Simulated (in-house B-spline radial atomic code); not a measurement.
# Rg⁴⁴⁺: binding energies from hole states

Aim: the cost of two holes at once in Rg⁴⁴⁺, against the sum of the two single holes.

Method: Dirac-Hartree-Fock, average of configuration, Fermi nucleus, basis-set limit. Code: in-house B-spline radial atomic code version 1.

### Step 1. Starting point

```
element       : roentgenium (Z = 111)
charge        : +44
electrons     : 67
configuration : [Kr] 4d10 4f14 5s2 5p5
Hamiltonian   : Dirac-Coulomb
nucleus       : Fermi, rms radius 6.052 fm
```

Outer shells as boxes (Hund's rule):

[Kr] 4d10 4f14 5s2 5p5
```
[Kr] core
4d [↑↓][↑↓][↑↓][↑↓][↑↓]
4f [↑↓][↑↓][↑↓][↑↓][↑↓][↑↓][↑↓]
5s [↑↓]
5p [↑↓][↑↓][↑ ]
```

The boxes draw the filling by Hund's rule, which heavy ions in jj coupling don't follow; these runs average over all states of the configuration.

The configuration is taken from the isoelectronic series, and need not be the lowest at this charge.

The run's settings:

```ini
Z = 111
electrons = 67.0
configuration = [Kr] 4d10 4f14 5s2 5p5
hamiltonian = dirac
method = hf
spin_polarised = False
nucleus = fermi
rms_radius = 6.0522139476378785
mass_number = 282
atomic_mass = 282.169343
speed_of_light = 137.035999084
```

From the earlier run of the reference: total energy -45144.322324 hartree. Levels, eight at most:

```
orbital  occupation  energy (eV)  <r> (bohr)
  4p3/2           4     -3546.21      0.2668
  4d3/2           4     -3166.07      0.2575
  4d5/2           6     -3043.48      0.2681
  4f5/2           6     -2553.93      0.2457
  4f7/2           8     -2517.72      0.2506
  5s1/2           2     -2191.99      0.4354
  5p1/2     1.66667     -2073.20      0.4381
  5p3/2     3.33333     -1821.26      0.4971
```

Single holes known from earlier runs (ΔSCF): 1s 189315.3 eV, 2p3/2 28429.3 eV, 3d3/2 8108.35 eV, 3d5/2 7676.76 eV, 4p1/2 4275.30 eV, 4d3/2 3160.89 eV, 4f7/2 2512.18 eV, 5p 1904.57 eV.

### Step 2. The 2p3/2 and 4f7/2 holes

In configurations, a minus sign after the shell means j = l − 1/2 and a plus sign j = l + 1/2; the count of electrons follows.

Settings: those of step 1 with these lines changed.

```diff
@@ -1,4 +1,4 @@
 Z = 111
-electrons = 67.0
-configuration = [Kr] 4d10 4f14 5s2 5p5
+electrons = 65.0
+configuration = 1s2 2s2 2p-2 2p+3 3s2 3p6 3d10 4s2 4p6 4d10 4f-6 4f+7 5s2 5p5
 hamiltonian = dirac
```

Main fields of the result record, rounded:

```text
{
  "status": "converged",
  "iterations": 9,
  "energy [hartree]": {"total": -44003.5495633, "kinetic": 62942.3303763, "nuclear": -117507.289412, "coulomb": 11119.9153046, "exact_exchange": -558.505832508},
  "breit [hartree]": {"gaunt": 79.9439, "retardation": -7.7852, "frequency_dependence": -1.933552},
  "qed [hartree]": {"uehling": -29.02323, "wichmann_kroll": 1.823602},
  "recoil [hartree]": 0.04444178,
  "orbitals [hartree, bohr; first row names the columns]": [
    ["name", "occ", "eps", "<r>"],
    ["1s1/2", 2.0, -6987.181, 0.0099915],
    ["2s1/2", 2.0, -1483.3794, 0.040873],
    ["2p1/2", 2.0, -1447.5917, 0.031815],
    ["2p3/2", 3.0, -1066.2447, 0.045073],
    ["3s1/2", 2.0, -450.1179, 0.10765],
    ["3p1/2", 2.0, -432.41374, 0.099523],
    ["3p3/2", 4.0, -338.22441, 0.12242],
    ["3d3/2", 4.0, -311.04847, 0.10429],
    ["3d5/2", 6.0, -294.30082, 0.11066],
    ["4s1/2", 2.0, -173.98817, 0.22857],
    ["4p1/2", 2.0, -165.19787, 0.2239],
    ["4p3/2", 4.0, -137.24889, 0.26314],
    ["4d3/2", 4.0, -123.58198, 0.25287],
    ["4d5/2", 6.0, -118.68248, 0.26346],
    ["4f5/2", 6.0, -100.8786, 0.24015],
    ["4f7/2", 7.0, -99.399339, 0.24503],
    ["5s1/2", 2.0, -85.50008, 0.42752],
    ["5p1/2", 1.6667, -81.15882, 0.42913],
    ["5p3/2", 3.3333, -71.405904, 0.4864]
  ],
  "sum_r [bohr^k]": {"-1": 1059.436, "1": 13.18317, "2": 4.10194},
  "energy_minus_base [hartree]": 1140.77276
}
```

Run time: 0.57 s. Hardware: 1 thread, shared host.

energy_minus_base is the energy less that of the reference run.

### Step 3. The 4p1/2 and 4p1/2 holes

Settings: those of step 2 with these lines changed.

```diff
@@ -2,3 +2,3 @@
 electrons = 65.0
-configuration = 1s2 2s2 2p-2 2p+3 3s2 3p6 3d10 4s2 4p6 4d10 4f-6 4f+7 5s2 5p5
+configuration = 1s2 2s2 2p6 3s2 3p6 3d10 4s2 4p+4 4d10 4f14 5s2 5p5
 hamiltonian = dirac
```

Results of the run:

```text
{
  "status": "converged",
  "iterations": 9,
  "energy [hartree]": {"total": -44826.6115855, "kinetic": 63572.4993713, "nuclear": -119157.264402, "coulomb": 11337.8254092, "exact_exchange": -579.671963605},
  "breit [hartree]": {"gaunt": 83.75385, "retardation": -8.453687, "frequency_dependence": -2.494905},
  "qed [hartree]": {"uehling": -28.88801, "wichmann_kroll": 1.814916},
  "recoil [hartree]": 0.0440453,
  "orbitals [hartree, bohr; first row names the columns]": [
    ["name", "occ", "eps", "<r>"],
    ["1s1/2", 2.0, -6971.8828, 0.0099932],
    ["2s1/2", 2.0, -1473.6271, 0.040957],
    ["2p1/2", 2.0, -1434.6307, 0.031914],
    ["2p3/2", 4.0, -1055.6765, 0.04506],
    ["3s1/2", 2.0, -446.24043, 0.10815],
    ["3p1/2", 2.0, -427.50032, 0.10025],
    ["3p3/2", 4.0, -335.17606, 0.12324],
    ["3d3/2", 4.0, -306.89413, 0.10518],
    ["3d5/2", 6.0, -290.99511, 0.11154],
    ["4s1/2", 2.0, -172.4442, 0.22982],
    ["4p3/2", 4.0, -136.45452, 0.2646],
    ["4d3/2", 4.0, -122.14451, 0.25521],
    ["4d5/2", 6.0, -118.09254, 0.26502],
    ["4f5/2", 6.0, -100.23272, 0.24199],
    ["4f7/2", 8.0, -99.05644, 0.24663],
    ["5s1/2", 2.0, -85.190761, 0.42893],
    ["5p1/2", 1.6667, -80.683937, 0.43117],
    ["5p3/2", 3.3333, -71.158726, 0.488]
  ],
  "sum_r [bohr^k]": {"-1": 1074.297, "1": 13.1028, "2": 4.102885},
  "energy_minus_base [hartree]": 317.710738
}
```

Run time: 0.53 s. Hardware: 1 thread, shared host.

### Step 4. The 3d5/2 and 5p holes

Settings: those of step 3 with these lines changed.

```diff
@@ -2,3 +2,3 @@
 electrons = 65.0
-configuration = 1s2 2s2 2p6 3s2 3p6 3d10 4s2 4p+4 4d10 4f14 5s2 5p5
+configuration = 1s2 2s2 2p6 3s2 3p6 3d-4 3d+5 4s2 4p6 4d10 4f14 5s2 5p4
 hamiltonian = dirac
```

Results of the run:

```text
{
  "status": "converged",
  "iterations": 9,
  "energy [hartree]": {"total": -44789.8899874, "kinetic": 63746.6838379, "nuclear": -119294.774275, "coulomb": 11336.6683027, "exact_exchange": -578.467853385},
  "breit [hartree]": {"gaunt": 84.09939, "retardation": -8.449721, "frequency_dependence": -2.441125},
  "qed [hartree]": {"uehling": -28.98108, "wichmann_kroll": 1.821862},
  "recoil [hartree]": 0.04373025,
  "orbitals [hartree, bohr; first row names the columns]": [
    ["name", "occ", "eps", "<r>"],
    ["1s1/2", 2.0, -6971.6962, 0.0099944],
    ["2s1/2", 2.0, -1474.7561, 0.040961],
    ["2p1/2", 2.0, -1435.9557, 0.031913],
    ["2p3/2", 4.0, -1056.7095, 0.045051],
    ["3s1/2", 2.0, -446.59703, 0.10802],
    ["3p1/2", 2.0, -428.46007, 0.099981],
    ["3p3/2", 4.0, -335.12586, 0.12306],
    ["3d3/2", 4.0, -307.65339, 0.10493],
    ["3d5/2", 5.0, -291.47881, 0.11171],
    ["4s1/2", 2.0, -172.48089, 0.22955],
    ["4p1/2", 2.0, -163.54053, 0.22509],
    ["4p3/2", 4.0, -135.99153, 0.26452],
    ["4d3/2", 4.0, -122.20598, 0.25457],
    ["4d5/2", 6.0, -117.52335, 0.26468],
    ["4f5/2", 6.0, -99.811157, 0.24168],
    ["4f7/2", 8.0, -98.321732, 0.2468],
    ["5s1/2", 2.0, -84.762773, 0.42969],
    ["5p1/2", 1.3333, -80.507875, 0.43179],
    ["5p3/2", 2.6667, -70.922722, 0.48926]
  ],
  "sum_r [bohr^k]": {"-1": 1075.538, "1": 12.97046, "2": 3.96029},
  "energy_minus_base [hartree]": 354.432336
}
```

It took 0.56 s on 1 thread, shared host.

### Step 5. The 3d3/2 and 4d3/2 holes

Settings: those of step 4 with these lines changed.

```diff
@@ -2,3 +2,3 @@
 electrons = 65.0
-configuration = 1s2 2s2 2p6 3s2 3p6 3d-4 3d+5 4s2 4p6 4d10 4f14 5s2 5p4
+configuration = 1s2 2s2 2p6 3s2 3p6 3d-3 3d+6 4s2 4p6 4d-3 4d+6 4f14 5s2 5p5
 hamiltonian = dirac
```

Results of the run:

```text
{
  "status": "converged",
  "iterations": 13,
  "energy [hartree]": {"total": -44726.816408, "kinetic": 63659.6802946, "nuclear": -119066.203189, "coulomb": 11252.8234151, "exact_exchange": -573.116928316},
  "breit [hartree]": {"gaunt": 83.80041, "retardation": -8.440825, "frequency_dependence": -2.459283},
  "qed [hartree]": {"uehling": -28.99251, "wichmann_kroll": 1.822657},
  "recoil [hartree]": 0.04378971,
  "orbitals [hartree, bohr; first row names the columns]": [
    ["name", "occ", "eps", "<r>"],
    ["1s1/2", 2.0, -6973.892, 0.0099945],
    ["2s1/2", 2.0, -1476.9096, 0.040955],
    ["2p1/2", 2.0, -1437.879, 0.031898],
    ["2p3/2", 4.0, -1059.0599, 0.045048],
    ["3s1/2", 2.0, -448.15757, 0.10796],
    ["3p1/2", 2.0, -429.44015, 0.099938],
    ["3p3/2", 4.0, -336.8479, 0.12293],
    ["3d3/2", 3.0, -291.06176, 0.09892],
    ["3d5/2", 6.0, -293.11794, 0.11111],
    ["4s1/2", 2.0, -173.45322, 0.22909],
    ["4p1/2", 2.0, -164.27857, 0.2246],
    ["4p3/2", 4.0, -136.90028, 0.26379],
    ["4d3/2", 3.0, -141.18507, 0.25966],
    ["4d5/2", 6.0, -118.50424, 0.26404],
    ["4f5/2", 6.0, -100.50613, 0.24087],
    ["4f7/2", 8.0, -99.392206, 0.24532],
    ["5s1/2", 2.0, -85.346352, 0.42827],
    ["5p1/2", 1.6667, -80.941391, 0.43027],
    ["5p3/2", 3.3333, -71.284289, 0.48722]
  ],
  "sum_r [bohr^k]": {"-1": 1073.479, "1": 13.14812, "2": 4.104757},
  "energy_minus_base [hartree]": 417.505916
}
```

Run time: 0.8 s. Hardware: 1 thread, shared host.

### Step 6. The 1s and 1s holes

Settings: those of step 5 with these lines changed.

```diff
@@ -2,3 +2,3 @@
 electrons = 65.0
-configuration = 1s2 2s2 2p6 3s2 3p6 3d-3 3d+6 4s2 4p6 4d-3 4d+6 4f14 5s2 5p5
+configuration = 2s2 2p6 3s2 3p6 3d10 4s2 4p6 4d10 4f14 5s2 5p5
 hamiltonian = dirac
```

Results of the run:

```text
{
  "status": "converged",
  "iterations": 9,
  "energy [hartree]": {"total": -31139.1806646, "kinetic": 41110.5990603, "nuclear": -82325.6543069, "coulomb": 10559.7184871, "exact_exchange": -483.843905052},
  "breit [hartree]": {"gaunt": 29.88169, "retardation": -3.132587, "frequency_dependence": -0.186814},
  "qed [hartree]": {"uehling": -7.719174, "wichmann_kroll": 0.4833765},
  "recoil [hartree]": 0.03925861,
  "orbitals [hartree, bohr; first row names the columns]": [
    ["name", "occ", "eps", "<r>"],
    ["2s1/2", 2.0, -1517.8026, 0.040316],
    ["2p1/2", 2.0, -1498.1312, 0.031019],
    ["2p3/2", 4.0, -1091.985, 0.044232],
    ["3s1/2", 2.0, -458.82251, 0.10627],
    ["3p1/2", 2.0, -444.25728, 0.097584],
    ["3p3/2", 4.0, -344.90698, 0.12083],
    ["3d3/2", 4.0, -316.3632, 0.10288],
    ["3d5/2", 6.0, -299.03206, 0.10933],
    ["4s1/2", 2.0, -176.31567, 0.22601],
    ["4p1/2", 2.0, -168.28179, 0.2203],
    ["4p3/2", 4.0, -138.9955, 0.26015],
    ["4d3/2", 4.0, -124.75816, 0.25031],
    ["4d5/2", 6.0, -119.80006, 0.26098],
    ["4f5/2", 6.0, -101.25153, 0.23852],
    ["4f7/2", 8.0, -99.774059, 0.24345],
    ["5s1/2", 2.0, -86.242736, 0.42393],
    ["5p1/2", 1.6667, -82.141234, 0.42401],
    ["5p3/2", 3.3333, -71.990018, 0.48243]
  ],
  "sum_r [bohr^k]": {"-1": 741.8918, "1": 13.31983, "2": 4.096114},
  "energy_minus_base [hartree]": 14005.1417
}
```

Run time: 0.61 s. Hardware: 1 thread, shared host.

### Step 7. Binding energies

| two holes | ΔSCF (eV) | less the two single holes (eV) |
| --- | --- | --- |
| 2p3/2 and 4f7/2 | 31042.0 | 100.49 |
| 4p1/2 and 4p1/2 | 8645.35 | 94.74 |
| 3d5/2 and 5p | 9644.60 | 63.27 |
| 3d3/2 and 4d3/2 | 11360.9 | 91.67 |
| 1s and 1s | 381099.3 | 2468.67 |

Two holes cost more than the sum of each, because the second electron leaves a more charged ion. The excess runs from 63.3 eV (3d5/2 and 5p) to 2468.7 eV (1s and 1s); it tends to be largest where both holes are compact. Two partly filled shells share a symmetry and can mix in the average, which may lower the energy, in these hole states: 2p3/2 and 4f7/2; 3d3/2 and 4d3/2; 2p3/2; 4p1/2. Values are for the free ion, measured from the vacuum level.
